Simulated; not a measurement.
# InH3: a trial structure relaxed, part 4 of 4

Where does this trial cell of InH3 go when cell and atoms are let free?

DFT PBE, scalar-relativistic, plane waves, PAW. The steps go on from the part before.

### Step 6. Relaxation repeated from the relaxed cell

The input, input.yaml:

```yaml
crystal:
  lattice:
    - [7.2224973874, 0.0, 0.0]
    - [-3.6112486937, 6.2548662162, 0.0]
    - [0.0, 0.0, 2.8460096966]
  atoms:
    - { symbol: In, position: [0.3333333333, 0.6666666667, 0.75] }
    - { symbol: In, position: [0.6666666667, 0.3333333333, 0.25] }
    - { symbol: H, position: [0.2179179133, 0.4358358266, 0.25] }
    - { symbol: H, position: [0.5641641734, 0.7820820867, 0.25] }
    - { symbol: H, position: [0.2179179133, 0.7820820867, 0.25] }
    - { symbol: H, position: [0.7820820867, 0.5641641734, 0.75] }
    - { symbol: H, position: [0.4358358266, 0.2179179133, 0.75] }
    - { symbol: H, position: [0.7820820867, 0.2179179133, 0.75] }
basis:
  ecutwfc: 420
kpoints:
  mp_grid: { grid: [6, 6, 14] }
hamiltonian:
  xc: pbe
scf:
  occupations: { method: gaussian, width: 0.1 }
output:
  forces: true
  stress: true
  eigenvalues: true
  write_density: true
  write_potential: true
  elf: true
  volumetric_format: npy
relax:
  adjacent_minimum: "off"
  f_tol: 0.01
  max_steps: 80
  cell: { stress_tol: 0.05 }
```

On the command line:

```sh
dft run input.yaml --threads 1 --pin off --max-ram 2048MiB --backend cpu --events-out ev --progress --plain --runs-dir out
```

The program printed:

```text
Warning: RAYON_NUM_THREADS=1 ignored (pool sized by the plan → 1); use --threads N
Engine: dft, aarch64-unknown-linux-gnu
Pseudopotentials: kind: paw
Pseudopotential: In, paw, valence charge 13, recommended cutoff 420 eV (normal), In.paw
Pseudopotential: H, paw, valence charge 1, recommended cutoff 420 eV (normal), H.paw
Functional definition: PBE
  parameter kappa = 0.804
  parameter beta = 0.06672455060314922
  exchange = pbe_x(kappa = kappa, mu = beta*pi^2/3)
  correlation = pbe_c(beta = beta)
Crystal: 8 atoms, lattice volume = 128.571 Å³
Basis set: ecut = 420 eV, 2505 PW (Γ), exchange–correlation on 100×100×40 points (8 copies of the dense FFT grid, shifted against one another)
Bands: 24, of which v1, the nominal top of the filled ones, is band 16 counted from 1 (15 counted from 0)
Symmetry: 24 space group operations
Space group: P63/mmc (ITA 194), of the structure as read, at distance tolerance 5.0e-5 Å
k-points: 56 of 504
Non-local potential: In, projectors of the file, l = 0: 2, l = 1: 2, l = 2: 2, l = 3: 2
Non-local potential: H, projectors of the file, l = 0: 2, l = 1: 1
PAW form: soft (Blöchl's): semilocal exchange-correlation on the pseudo side does not see the compensation charge
PAW one-centre angular grid: In, 590 points (default); XC on 64 Gauss nodes
PAW one-centre angular grid: H, 110 points (default); XC on 64 Gauss nodes
Initial density: superposition of atomic densities (neutral atoms: chi_scale 0, normalization atom), corrected by the library's trained network
Initial wavefunctions: pseudopotential atomic-orbital guess
Functional: x = pbe(κ = 0.804, μ = 0.2195149727645171), c = pbe(β = 0.06672455060314922)
SCF iter   1: F=—  HF=-11285.394608 eV  |F-HF|=—  |Δ(HF+E_count)|=         —  Δρ=3.39e-3  dr2=1.81e-2  ethr=1.77e-3  ⟨swp⟩=7.0  Hψ=6991  notcnv=0  defer=21
preconditioner: auto → LDOS  [metal: Δε(μ)=0.006 eV  Ē_g=15.469 eV  σ=0.100 eV  W_gap=0.04  n_scr=18 (ndim 8)  ℏωp=18.5 eV  f_vac=0.181  D(μ)=3.32/eV (n_scr^D=18)  β→1.0]
SCF iter   2: F=—  HF=-11285.395063 eV  |F-HF|=—  |Δ(HF+E_count)|=   4.54e-4  Δρ=9.31e-4  dr2=8.25e-4  ethr=5.66e-5  ⟨swp⟩=2.1  Hψ=2397  notcnv=0  defer=96
SCF iter   3: F=—  HF=-11285.395558 eV  |F-HF|=—  |Δ(HF+E_count)|=   4.96e-4  Δρ=3.74e-4  dr2=1.51e-4  ethr=2.58e-6  ⟨swp⟩=2.6  Hψ=2038  notcnv=0  defer=96
SCF iter   4: F=—  HF=-11285.395556 eV  |F-HF|=—  |Δ(HF+E_count)|=   2.33e-6  Δρ=1.07e-4  dr2=8.43e-6  ethr=4.71e-7  ⟨swp⟩=2.3  Hψ=2169  notcnv=0  defer=96
SCF iter   5: F=—  HF=-11285.395555 eV  |F-HF|=—  |Δ(HF+E_count)|=   6.73e-7  Δρ=3.30e-5  dr2=1.08e-6  ethr=2.63e-8  ⟨swp⟩=2.1  Hψ=1933  notcnv=0  defer=96
SCF iter   6: F=-11285.395555 eV  HF=-11285.395555 eV  |F-HF|=9.34e-9  |Δ(HF+E_count)|=   1.15e-7  Δρ=5.75e-6  dr2=3.25e-8  ethr=3.13e-10  ⟨swp⟩=12.0  Hψ=10046  notcnv=0
SCF 1 converged in 6 iterations: F = -11285.395555 eV  dr2 = 3.25e-8
relax step   1: F+E_penalty+E_count = -11285.39555542 eV  Δ(F+E_penalty+E_count) = +0.000e0 eV  max|allowed force component| = 1.174e-3 eV/Å  Δτ_max = 0.0000 Å  P = +0.010 GPa  Ω = 128.571 Å³  (6 SCF iters, dr2 threshold 1.00e-7 eV, accepted)
Initial density: handed on by an earlier stage of this run
Initial wavefunctions: pseudopotential atomic-orbital guess (no wavefunctions were taken with the density)
iter 1 solved again at ethr=2.36e-7 eV; its pass at ethr=3.10e-3 eV (dr2=7.55e-5 eV) is discarded
SCF iter   1: F=—  HF=-11285.395557 eV  |F-HF|=—  |Δ(HF+E_count)|=         —  Δρ=5.66e-6  dr2=3.19e-8  ethr=2.36e-7  ⟨swp⟩=3.2  Hψ=10613  notcnv=0
eigensolver tolerance schedule: the retry pair's looser diagonalisation over-reported the residual by 2362.82 of it (diagonalisation noise at 0.22 of the residual, at the tolerance the schedule requests for it); recorded, not acted on — ethr = c·dr2/N_el stays at c = 1.0e-1
preconditioner: auto → LDOS  [metal: Δε(μ)=0.003 eV  Ē_g=15.446 eV  σ=0.100 eV  W_gap=0.02  n_scr=18 (ndim 8)  ℏωp=18.5 eV  f_vac=0.184  D(μ)=3.28/eV (n_scr^D=18)  β→1.0]
SCF iter   2: F=—  HF=-11285.395555 eV  |F-HF|=—  |Δ(HF+E_count)|=   1.44e-6  Δρ=2.05e-6  dr2=3.72e-9  ethr=9.98e-11  ⟨swp⟩=2.6  Hψ=2419  notcnv=0
SCF iter   3: F=—  HF=-11285.395555 eV  |F-HF|=—  |Δ(HF+E_count)|=   1.78e-9  Δρ=1.07e-6  dr2=1.10e-9  ethr=1.16e-11  ⟨swp⟩=2.0  Hψ=2152  notcnv=0
SCF iter   4: F=-11285.395555 eV  HF=-11285.395555 eV  |F-HF|=5.46e-12  |Δ(HF+E_count)|=  4.11e-10  Δρ=1.67e-7  dr2=2.85e-11  ethr=1.00e-12  ⟨swp⟩=6.3  Hψ=7562  notcnv=0
SCF 2 converged in 4 iterations: F = -11285.395555 eV  dr2 = 2.85e-11
relax step   2: F+E_penalty+E_count = -11285.39555543 eV  Δ(F+E_penalty+E_count) = -6.668e-9 eV  max|allowed force component| = 1.167e-3 eV/Å  Δτ_max = 0.0000 Å  P = +0.010 GPa  Ω = 128.571 Å³  stress off target by 2.46e-2 GPa  SCF on the basis re-selected at this cell (its energy is not comparable with the rows above)  (4 SCF iters)
basis re-selected at this cell: Δ(F+E_penalty+E_count) = -6.668e-9 eV, ΔP = -0.000 GPa vs the last step (what re-selecting the basis moved, of the pressure what is left beyond the Pulay correction that the steps carried, after the strain that the cell walked since its last selection, with what the two solves' SCF thresholds leave and, on support functions, any second-order correction that the steps lacked; it is no measure of the basis error at this ecutwfc). This SCF's stress stands 2.46e-2 GPa from its target on what of the cell is left free (relax.cell.stress_tol is 5.00e-2 GPa) and its largest allowed force component is 1.17e-3 eV/Å (relax.f_tol is 1.00e-2 eV/Å): within both
WARN: The input density's exchange-correlation potential varies sharply where the density is thin. Do not read a vacuum level from v_tot or v_xc, or from such a field of the output density. On a cell that repeats whose density bears no net charge and no dipole along the vacuum's axis use v_es (v_loc + v_h of the components); under efield.dipole_correction with no amplitude use v_es + v_field, which holds any external_charges[].barrier, or the levels of the report's work_function block, which leave it out; under a non-zero efield.amplitude the vacuum is tilted and has no level; on a cell that repeats and bears such a dipole with no correction it is tilted too, and efield.dipole_correction with no amplitude gives each side of its ramp a level where efield: is served; in a cell that repeats whose density bears a net charge (total_charge, or a fill off its count) it is curved and has none; of a slab under crystal.periodic whose density bears no net charge use v_es, which has a level on each side, short of where the two are joined; of another it falls or rises all the way out and has none; of a slab beside external_charges read slab_vacuum_level instead, which it has where they leave it neutral. The grid or the basis barely resolves most such structure, and the values can differ between equally converged runs; as a rule a tighter scf.convergence.dr2_threshold does not remove it. Where the density itself ripples (under the LDA too) a higher basis.ecutwfc lessens it. The files hold the spikes' plane waves up to the density's cutoff. Files: v_tot and the like, and their columns of v_z.tsv (output.write_potential); v_xc and the like, and their columns of v_comp_z.tsv (output.write_potential_components); where files of the output density stand in their place, no point of their own thin density is over the threshold below, and this is of outcome.potential() and, of a run that writes arrays (npy), the arrays of these names. Measured: with its Gaussian average of σ = 0.25 Å subtracted twice, the exchange-correlation potential is over 0.1 eV at 492 of the grid points where the equally averaged density (valence and model cores) is under 1e-3 e/Å³, and 0.746 eV at the most among them, at an averaged density of 6.9e-4 e/Å³. See output.write_potential in the manual, Limitations
SCF converged after 4 iterations
Free energy (F): -11285.395555 eV
Harris-Foulkes:  -11285.395555 eV  (|F-HF|=5.46e-12)
Internal energy: -11285.379156 eV  (E = F + TS)
E sigma→0 (E₀):  -11285.387356 eV
Entropy (-TS):   -0.016399 eV (-2.050 meV/atom)
Fermi energy:    1.369004 eV
--- Per-component energies (eV) ---
  E_band       = -275.419682
  E_kinetic    = 561.737947
  E_local      = -3881.904275  (includes V_loc(G=0)·N_el)
  E_nonlocal   = 744.212763
  E_hartree    = 1588.754469
  E_xc         = -479.363294
  E_vxc        = -261.727831  (∫ρ·V_xc dr)
  E_paw        = -8315.966864  (= ΣΔE_a)
  E_vpaw       = -615.240891  (= ΣTr[D̂ρ^β])
  E_aug_tail   = -0.006380  (compensation charges beyond the density's cutoff)
  E_ewald      = -1502.843522
  E_smearing   = -0.016399  (= −TS)
  E_closure    = 0.000000  (closes the sum)
  Σ components = -11285.395555   (vs F -11285.395555, Δ=0.00e0)
--- Forces (eV/Å), atoms counted from 1 ---
  atom   1  In    -0.00000000     0.00000000     0.00000000
  atom   2  In    -0.00000000     0.00000000     0.00000000
  atom   3  H     -0.00000000    -0.00116668     0.00000000
  atom   4  H      0.00101037     0.00058334     0.00000000
  atom   5  H     -0.00101037     0.00058334     0.00000000
  atom   6  H      0.00000000     0.00116668     0.00000000
  atom   7  H     -0.00101037    -0.00058334     0.00000000
  atom   8  H      0.00101037    -0.00058334     0.00000000
  max |Σ_I F_I| component: 3.69e-18 eV/Å
--- Stress (GPa, compression-positive) ---
        0.002421      -0.000000      -0.000000
       -0.000000       0.002421      -0.000000
       -0.000000      -0.000000       0.024578
  P = ⅓ Tr σ = 0.0098 GPa (0.098 kbar)
--- Band table (eV; the first three rows and the last of 56) ---
  k-point 0: bands = ["-13.1828", "-13.1782", "-12.4988", "-12.4988", "-12.4953", "-12.4953", "-12.2974", "-12.2974", "-12.2936", "-12.2936", "-6.9856", "-5.9656", "-1.9895", "-1.9895", "-1.7399", "-1.7399", "4.6607", "6.6639", "6.6639", "8.1778", "8.1778", "8.3100", "10.8015", "11.0433"]
  k-point 1: bands = ["-13.1289", "-13.1241", "-12.4951", "-12.4951", "-12.4930", "-12.4930", "-12.3260", "-12.3260", "-12.3240", "-12.3240", "-6.9029", "-5.8870", "-1.8750", "-1.8750", "-1.6352", "-1.6352", "4.7343", "6.6860", "6.6860", "8.0240", "8.2826", "8.2826", "10.3290", "10.9905"]
  k-point 2: bands = ["-12.9769", "-12.9718", "-12.4926", "-12.4926", "-12.4874", "-12.4874", "-12.4051", "-12.4051", "-12.3983", "-12.3983", "-6.6523", "-5.6489", "-1.5406", "-1.5406", "-1.3296", "-1.3296", "4.9464", "6.7325", "6.7325", "7.0079", "8.5894", "8.5894", "8.7952", "10.8650"]
  k-point 55: bands = ["-12.8691", "-12.8691", "-12.8691", "-12.8691", "-12.4072", "-12.4072", "-12.4071", "-12.4071", "-12.0667", "-12.0667", "-3.2983", "-3.2983", "0.3163", "0.3163", "1.2748", "1.2748", "1.5775", "1.5775", "5.7968", "5.7968", "5.9862", "5.9862", "9.3901", "9.3901"]
--- Relaxed structure (1 steps of the walk, 1 accepted, 1 SCFs on fresh bases) ---
  F+E_penalty+E_count = -11285.39555543 eV   max|allowed force component| = 1.167e-3 eV/Å   (the final SCF, on the basis selected at the relaxed cell)
  cell:  # Å, volume = 128.5706 Å³
    - [7.222497387368166, 0.0, 0.0]
    - [-3.611248693684083, 6.254866216227569, 0.0]
    - [0.0, 0.0, 2.8460096966]
  atoms:
    - { symbol: In, position: [0.3333333333333334, 0.666666666666667, 0.7500000000000001] }
    - { symbol: In, position: [0.6666666666666667, 0.33333333333333337, 0.25] }
    - { symbol: H, position: [0.21791791330000002, 0.43583582660000003, 0.25] }
    - { symbol: H, position: [0.5641641734, 0.7820820867000001, 0.25] }
    - { symbol: H, position: [0.21791791330000007, 0.7820820867000001, 0.25] }
    - { symbol: H, position: [0.7820820867, 0.5641641734000001, 0.7500000000000001] }
    - { symbol: H, position: [0.4358358266, 0.21791791330000002, 0.7500000000000001] }
    - { symbol: H, position: [0.7820820866999999, 0.21791791330000002, 0.7500000000000001] }
```

It took 19 s on 1 thread of Arm Neoverse V2, shared host; peak memory 0.45 GiB.

Step by step:

```
step  E - E(step 1) (eV/cell)  largest force component (eV/Å)  pressure (GPa)  volume (Å³)
   1                   0.0000                          0.0012            0.01       128.57
   2                   0.0000                          0.0012            0.01       128.57
```

Step 1 is the start. Step 2 repeats the geometry before it on a plane-wave basis chosen anew for that cell, so its energy need not be comparable with the rows above.

|  | before | after | change |
| --- | --- | --- | --- |
| a (Å) | 7.222 | 7.222 | 0.0 % |
| b (Å) | 7.222 | 7.222 | 0.0 % |
| c (Å) | 2.846 | 2.846 | 0.0 % |
| volume (Å³/atom) | 16.07 | 16.07 | 0.0 % |
| shortest distance (Å) | 2.027 | 2.027 | 0.0 % |
| space group (0.01 Å) | P6_3/mmc | P6_3/mmc | same |

Forces and stress were held to the start's 24 operations: a distortion of lower symmetry was not tested.

Density in a lattice plane of the grid's cell (edges 7.22 and 7.22 Å, at 0.250 of the third edge), which holds In and H.

Values in e/Å³, 12 rows by 12 columns:
```
 0.00  0.00  0.02  0.09  0.10  0.05  0.05  0.10  0.08  0.02  0.00  0.00
 0.00  0.02  0.20  0.69  0.25  0.12  0.26  0.69  0.19  0.03  0.00  0.00
 0.01  0.09  0.69  0.74  0.25  0.25  0.71  0.74  0.09  0.01  0.01  0.01
 0.03  0.10  0.25  0.25  0.24  0.24  0.25  0.10  0.03  0.02  0.03  0.02
 0.03  0.05  0.12  0.25  0.24  0.12  0.05  0.03  0.04  0.09  0.08  0.04
 0.02  0.05  0.26  0.71  0.25  0.05  0.02  0.06  0.22  0.41  0.21  0.05
 0.02  0.10  0.69  0.74  0.10  0.03  0.06  0.43  3.35  3.13  0.38  0.06
 0.03  0.08  0.19  0.09  0.03  0.04  0.22  3.35 11.90  3.28  0.22  0.04
 0.01  0.02  0.03  0.01  0.02  0.09  0.41  3.13  3.28  0.44  0.09  0.02
 0.00  0.00  0.00  0.01  0.03  0.08  0.21  0.38  0.22  0.09  0.03  0.01
 0.00  0.00  0.00  0.01  0.02  0.04  0.05  0.06  0.04  0.02  0.01  0.00
 0.00  0.00  0.00  0.01  0.03  0.03  0.02  0.02  0.03  0.01  0.00  0.00
```
Columns run along the first of these edges and rows up along the second, over one cell in 12 and 12 even steps from the bottom left corner. Atoms in the plane (fractional): In at (0.67, 0.33), H at (0.22, 0.44), H at (0.56, 0.78), H at (0.22, 0.78).

ELF in the same plane.

Values, 12 rows by 12 columns:
```
0.00 0.05 0.63 0.92 0.79 0.16 0.17 0.78 0.92 0.63 0.05 0.00
0.01 0.63 1.00 1.00 0.83 0.20 0.82 1.00 0.99 0.61 0.01 0.00
0.03 0.92 1.00 0.97 0.36 0.35 0.98 1.00 0.87 0.04 0.02 0.01
0.04 0.79 0.83 0.36 0.17 0.34 0.84 0.75 0.06 0.05 0.10 0.05
0.03 0.16 0.20 0.35 0.34 0.18 0.16 0.04 0.11 0.24 0.24 0.11
0.02 0.17 0.82 0.98 0.84 0.16 0.03 0.14 0.21 0.22 0.21 0.14
0.03 0.78 1.00 1.00 0.75 0.04 0.14 0.25 0.14 0.15 0.25 0.14
0.04 0.92 0.99 0.87 0.06 0.11 0.21 0.14 0.00 0.15 0.21 0.11
0.03 0.63 0.61 0.04 0.05 0.24 0.22 0.15 0.15 0.22 0.24 0.05
0.01 0.05 0.01 0.02 0.10 0.24 0.21 0.25 0.21 0.24 0.10 0.01
0.00 0.00 0.00 0.01 0.05 0.11 0.14 0.14 0.11 0.05 0.01 0.00
0.00 0.00 0.01 0.03 0.04 0.03 0.02 0.03 0.04 0.03 0.01 0.00
```
Columns run along the first of these edges and rows up along the second, over one cell in 12 and 12 even steps from the bottom left corner. Atoms in the plane (fractional): In at (0.67, 0.33), H at (0.22, 0.44), H at (0.56, 0.78), H at (0.22, 0.78).

Both are smooth fields of the valence electrons: close to the nuclei they are not physical.

The highest ELF values outside the cores: 1.00 at H.

### Step 7. What came out

What follows sums up all 4 parts. Changes of volume or cell count from the first structure of part 1.

```
                                                              quantity                                                                       value
                                symmetry at the end (tolerance 0.05 Å)                                              space group P6_3/mmc (No. 194)
                                                     conventional cell  a = 7.222 Å, b = 7.222 Å, c = 2.846 Å, α = 90.00°, β = 90.00°, γ = 120.00°
                                                                volume                                                               16.07 Å³/atom
energy over the elements (uncorrected; H, N, O, F and Cl as molecules)                                                               +0.69 eV/atom
                                                       gap on the mesh                                                                none (metal)
```

The space group P6_3/mmc (No. 194) is kept, and the volume per atom grows by 7.9 % from the first guess. The formation energy is positive, so the separate elements lie lower. No finished test with a distortion of lower symmetry is shown, so the end may be a saddle point.
